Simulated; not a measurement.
**LaB4: further runs on the relaxed cell**

One table from this session's results is given with a row withheld; the runs are named, their logs left out.

Program: an electronic-structure code. Level of theory: DFT PBE, scalar-relativistic, plane waves, PAW. These are calculated values, not measurements.

**The structure to begin with**

The structure is tetragonal, space group P4/mbm (No. 127). The conventional cell has a = 7.311 Å, b = 7.311 Å, c = 4.184 Å, α = 90.00°, β = 90.00°, γ = 90.00°. La (site symmetry m2m) has 18 B at 2.81 to 3.15 Å as nearest neighbours. B (site symmetry 4) is surrounded by 5 B at 1.72 to 1.79 Å. Around B (site symmetry m) lie 5 B at 1.78 to 1.84 Å. Around B (site symmetry m2m) lie 3 B at 1.78 to 1.83 Å.

As a file:

```xyz
20
Lattice="7.3111 0.0000 0.0000 0.0000 7.3111 0.0000 0.0000 0.0000 4.1838" Properties=species:S:1:pos:R:3 pbc="T T T"
La    2.3117    5.9672    0.0000
La    1.3439    2.3117    0.0000
La    4.9994    1.3439    0.0000
La    5.9672    4.9994    0.0000
B     0.0000    0.0000    0.8615
B     3.6555    3.6555    3.3222
B     0.0000    0.0000    3.3222
B     3.6555    3.6555    0.8615
B     1.2682    0.2840    2.0919
B     7.0270    1.2682    2.0919
B     6.0429    7.0270    2.0919
B     0.2840    6.0429    2.0919
B     4.9237    3.3715    2.0919
B     3.3715    2.3874    2.0919
B     2.3874    3.9395    2.0919
B     3.9395    4.9237    2.0919
B     0.6470    4.3026    2.0919
B     3.0085    0.6470    2.0919
B     6.6640    3.0085    2.0919
B     4.3026    6.6640    2.0919
```

It is the result of an earlier relaxation at this level (volume 11.18 Å³/atom; gap on the mesh: none (metal)).

Set-up of the first run:

input.yaml reads:

```yaml
crystal:
  lattice:
    - [7.3110550263, 0.0, 0.0]
    - [0.0, 7.3110550263, 0.0]
    - [0.0, 0.0, 4.1837700753]
  atoms:
    - { symbol: La, position: [0.3161885787, 0.8161885787, 0.0] }
    - { symbol: La, position: [0.1838114213, 0.3161885787, 0.0] }
    - { symbol: La, position: [0.6838114213, 0.1838114213, 0.0] }
    - { symbol: La, position: [0.8161885787, 0.6838114213, 0.0] }
    - { symbol: B, position: [0.0, 0.0, 0.2059200364] }
    - { symbol: B, position: [0.5, 0.5, 0.7940799636] }
    - { symbol: B, position: [0.0, 0.0, 0.7940799636] }
    - { symbol: B, position: [0.5, 0.5, 0.2059200364] }
    - { symbol: B, position: [0.1734569025, 0.0388471482, 0.5] }
    - { symbol: B, position: [0.9611528518, 0.1734569025, 0.5] }
    - { symbol: B, position: [0.8265430975, 0.9611528518, 0.5] }
    - { symbol: B, position: [0.0388471482, 0.8265430975, 0.5] }
    - { symbol: B, position: [0.6734569025, 0.4611528518, 0.5] }
    - { symbol: B, position: [0.4611528518, 0.3265430975, 0.5] }
    - { symbol: B, position: [0.3265430975, 0.5388471482, 0.5] }
    - { symbol: B, position: [0.5388471482, 0.6734569025, 0.5] }
    - { symbol: B, position: [0.0885010089, 0.5885010089, 0.5] }
    - { symbol: B, position: [0.4114989911, 0.0885010089, 0.5] }
    - { symbol: B, position: [0.9114989911, 0.4114989911, 0.5] }
    - { symbol: B, position: [0.5885010089, 0.9114989911, 0.5] }
basis:
  ecutwfc: 420
kpoints:
  mp_grid: { grid: [6, 6, 8] }
hamiltonian:
  xc: pbesol
scf:
  occupations: { method: gaussian, width: 0.1 }
output:
  forces: true
  stress: true
  eigenvalues: true
relax:
  adjacent_minimum: "off"
  f_tol: 0.005
  max_steps: 50
  cell: { stress_tol: 0.05 }
```

Started as:

```
$ dft run input.yaml --threads 4 --pin off --max-ram 10240MiB --backend cpu --events-out ev --progress --plain --runs-dir out
```

Among the steps run: The cell under PBEsol; The cell under PBE+D3(BJ); The cell under LDA; The cell under r2SCAN.

One of the session's tables, all rows but one given; the rest of the session is left out.

It belongs to the step «Relaxed cells side by side». 

```
functional  a (Å)  b (Å)  c (Å)  volume (Å³/atom)
       PBE  7.311  7.311  4.184             11.18
    PBEsol      ?      ?      ?                 ?
PBE+D3(BJ)  7.252  7.252  4.152             10.92
       LDA  7.213  7.213  4.126             10.73
    r2SCAN  7.321  7.321  4.189             11.23
```

**Question.** Estimate the row for PBEsol.

The run gave: a (Å): 7.265; b (Å): 7.265; c (Å): 4.152; volume (Å³/atom): 10.96. In the column «a (Å)» it lies between PBE+D3(BJ) (7.252) and PBE (7.311).

Wall-clock times with 20 atoms in the input, where recorded: PBE cell relaxation, 2.1 min; PBE+D3(BJ) cell relaxation, 2.4 min; PBEsol cell relaxation, 2.6 min; r2SCAN cell relaxation, 3.9 min; LDA cell relaxation, 4.3 min. They ran on 4 threads of Intel Xeon at 2.7 GHz. The times give a sense of scale, and aren't a controlled comparison. The hosts were shared with other jobs. The program was a development build.
